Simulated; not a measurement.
This script for energies of removing a hydrogen of CH₆OS₂Si, SMILES CSS[SiH2]O with the program, Python API holds a mistake.

`ch6os2si_bde.py`:
```python
"""X-H bond energies and deprotonation of CH6OS2Si without relaxation."""

import dft as az


def energy_of(molecule, charge=0, unpaired=0):
    calc = (
        molecule.calculation()
        .basis(gaussian="cc-pVDZ")
        .functional("b3lyp")
    )
    if charge:
        calc = calc.charge(charge)
    if unpaired:
        calc = calc.spin("collinear", total=unpaired)
    report = calc.run(threads=1, pin="off").report()
    if report["published_state_doubts"]:
        print("  doubts:", report["published_state_doubts"])
    return report["free_energy_ev"]

GEOMETRY = """
C    -0.92270   -0.71200    1.78350
S    -1.43750   -0.73540    0.01910
S    -1.00310    1.16830   -0.64000
Si    1.14900    0.89010   -1.21860
O     1.09640   -0.41410   -2.27770
H    -1.54170    0.12400    2.28890
H    -1.17520   -1.62820    2.23860
H     0.13850   -0.46420    1.87850
H     1.59330    2.10930   -1.84800
H     1.88960    0.55330    0.00380
H     0.27880   -0.94800   -2.20750
"""

def without(molecule, index):
    rest = az.Crystal.molecule()
    for i, site in enumerate(molecule.cartesian_sites):
        if i != index:
            rest = rest.atom(site.symbol, site.position_ang)
    return rest

system = az.Crystal.molecule()
for line in GEOMETRY.strip().splitlines():
    symbol, *xyz = line.split()
    system = system.atom(symbol, [float(v) for v in xyz])

whole = energy_of(system, 0)
hydrogen = energy_of(az.Crystal.molecule().atom("H", (0, 0, 0)), 0, 1)
print(f"E(molecule) = {whole:.5f} eV, E(H) = {hydrogen:.5f} eV")
for index in [7, 9, 10]:
    radical = energy_of(without(system, index), 0, 1)
    print(f"H{index}: homolysis {96.485332 * (radical + hydrogen - whole):.1f} kJ/mol")
    anion = energy_of(without(system, index), -1)
    print(f"H{index}: loss of a proton {96.485332 * (anion - whole):.1f} kJ/mol")
```

`python ch6os2si_bde.py` gives:
```text
Traceback (most recent call last):
  File "ch6os2si_bde.py", line 47, in <module>
    whole = energy_of(system, 0)
  File "ch6os2si_bde.py", line 16, in energy_of
    report = calc.run(threads=1, pin="off").report()
TypeError: 'dict' object is not callable
```

Find the fault and give the corrected script.

The fault: report is a dict, not a method. The correction:

```diff
--- before
+++ after
@@ -15,3 +15,3 @@
         calc = calc.spin("collinear", total=unpaired)
-    report = calc.run(threads=1, pin="off").report()
+    report = calc.run(threads=1, pin="off").report
     if report["published_state_doubts"]:
```

With that change:

```console
$ python ch6os2si_bde.py
E(molecule) = -32733.24559 eV, E(H) = -13.63992 eV
H7: homolysis 450.9 kJ/mol
H7: loss of a proton 1702.7 kJ/mol
H9: homolysis 380.2 kJ/mol
H9: loss of a proton 1624.6 kJ/mol
H10: homolysis 484.2 kJ/mol
H10: loss of a proton 1564.2 kJ/mol
```

Reading the output:
- Total energies depend on the basis set; only differences at equal settings carry meaning.
- The geometry is a force-field or estimated start, not a minimum of this method, and the basis set is short of its limit. All parts are taken at fixed geometry, without zero-point energy.
- b3lyp holds the VWN-RPA fit, as in Gaussian; the form of ORCA and Turbomole is b3lyp5.
- Anions want diffuse functions, which this basis lacks.
- The whole script took 78 s on 1 thread of Arm Neoverse V1, with other jobs on the host, peak memory 0.44 GiB.

(Lines on the test bed's own set-up are left out of the output.)
